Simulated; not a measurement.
Predict the output of the script below (the Python package of the program (0.2.0)).

`bde_alh6n2p.py`:
```python
"""X-H bond energies of AlH6N2P without relaxation."""

import dft as az

BASIS_SET = "def2-TZVP"
XC = "r2SCAN"


def energy_of(molecule, charge=0, unpaired=0):
    calc = (
        molecule.calculation()
        .basis(gaussian=BASIS_SET)
        .functional(XC)
    )
    if charge:
        calc = calc.charge(charge)
    if unpaired:
        calc = calc.spin("collinear", total=unpaired)
    return calc.run(threads=1).report["free_energy_ev"]

def without(molecule, index):
    rest = az.Crystal.molecule()
    for i, site in enumerate(molecule.cartesian_sites):
        if i != index:
            rest = rest.atom(site.symbol, site.position_ang)
    return rest

geometry_ang = [
    ("N", (-0.802, 2.2689, 0.1813)),
    ("Al", (-0.7081, 0.4182, -0.0443)),
    ("N", (0.9285, -0.3537, -0.5832)),
    ("P", (1.4999, -1.5153, 0.7096)),
    ("H", (-1.1695, 2.4762, 1.131)),
    ("H", (-1.619, 2.6462, -0.4645)),
    ("H", (-1.9433, -0.5116, 0.2304)),
    ("H", (0.8267, -0.8794, -1.4527)),
    ("H", (0.5151, -2.5481, 0.3088)),
    ("H", (2.5549, -2.0527, -0.0134)),
]
alh6n2p = az.Crystal.molecule()
for symbol, xyz in geometry_ang:
    alh6n2p = alh6n2p.atom(symbol, xyz)

whole = energy_of(alh6n2p, 0)
hydrogen = energy_of(az.Crystal.molecule().atom("H", (0, 0, 0)), 0, 1)
print(f"E(molecule) = {whole:.5f} eV, E(H) = {hydrogen:.5f} eV")
for index in [5, 6, 7]:
    radical = energy_of(without(alh6n2p, index), 0, 1)
    print(f"H{index}: homolysis {(radical + hydrogen - whole):.3f} eV")
```

Output of `python bde_alh6n2p.py`:
```text
E(molecule) = -18962.54803 eV, E(H) = -13.60370 eV
H5: homolysis 4.538 eV
H6: homolysis 3.447 eV
H7: homolysis 4.235 eV
```

Notes:
- Total energies depend on the basis set; only differences at equal settings carry meaning.
- The geometry is a force-field or estimated start, not a minimum of this method, and the basis set is short of its limit. All parts are taken at fixed geometry, without zero-point energy.
- It ran for 78 s on 1 thread of Arm Neoverse V1 (shared host), peak memory 0.33 GiB.
